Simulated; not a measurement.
# GaFe3: the cost of one run

Computed with an electronic-structure code (DFT PBE, scalar-relativistic, plane waves, PAW, unless a step's input says otherwise).

4 further runs of the same task are left out: 3 that didn't finish, 1 set aside as unsound or not needed.

### Step 1. The starting structure

The structure is cubic, space group Pm-3m (No. 221). Conventional cell: a = 3.656 Å, b = 3.656 Å, c = 3.656 Å, α = 90.00°, β = 90.00°, γ = 90.00°. Ga (site symmetry m-3m) is surrounded by 12 Fe at 2.58 Å. Fe (site symmetry 4/mmm) is surrounded by 8 Fe at 2.58 Å and 4 Ga at 2.58 Å.

As a file:

```
CELL_PARAMETERS angstrom
3.65556 0.00000 0.00000
0.00000 3.65556 0.00000
0.00000 0.00000 3.65556
ATOMIC_POSITIONS crystal
Ga 0.00000 0.00000 0.00000
Fe 0.00000 0.50000 0.50000
Fe 0.50000 0.00000 0.50000
Fe 0.50000 0.50000 0.00000
```

It is the result of an earlier relaxation at this level (volume 12.21 Å³/atom; gap on the mesh: none (metal), site moments up to 2.4 μB).

### Step 2. Volume × 0.97

File input.yaml:

```yaml
crystal:
  lattice:
    - [3.6186367507, 0.0, 0.0]
    - [0.0, 3.6186367507, 0.0]
    - [0.0, 0.0, 3.6186367507]
  atoms:
    - { symbol: Ga, position: [0.0, 0.0, 0.0], spin: -0.12 }
    - { symbol: Fe, position: [0.0, 0.5, 0.5], spin: 2.64 }
    - { symbol: Fe, position: [0.5, 0.0, 0.5], spin: 2.64 }
    - { symbol: Fe, position: [0.5, 0.5, 0.0], spin: 2.64 }
basis:
  ecutwfc: 420
kpoints:
  mp_grid: { grid: [12, 12, 12] }
hamiltonian:
  xc: pbe
scf:
  occupations: { method: gaussian, width: 0.1 }
output:
  forces: true
  stress: true
  eigenvalues: true
  populations: true
magnetization:
  spin_polarized: true
```

Started as:

```console
dft run input.yaml --threads 1 --pin off --max-ram 2560MiB --backend cpu --events-out ev --progress --plain --runs-dir out
```

Q: Estimate wall time and peak memory on 1 thread of Arm Neoverse V2, shared host.

About 27 s, with a peak of 0.55 GiB.
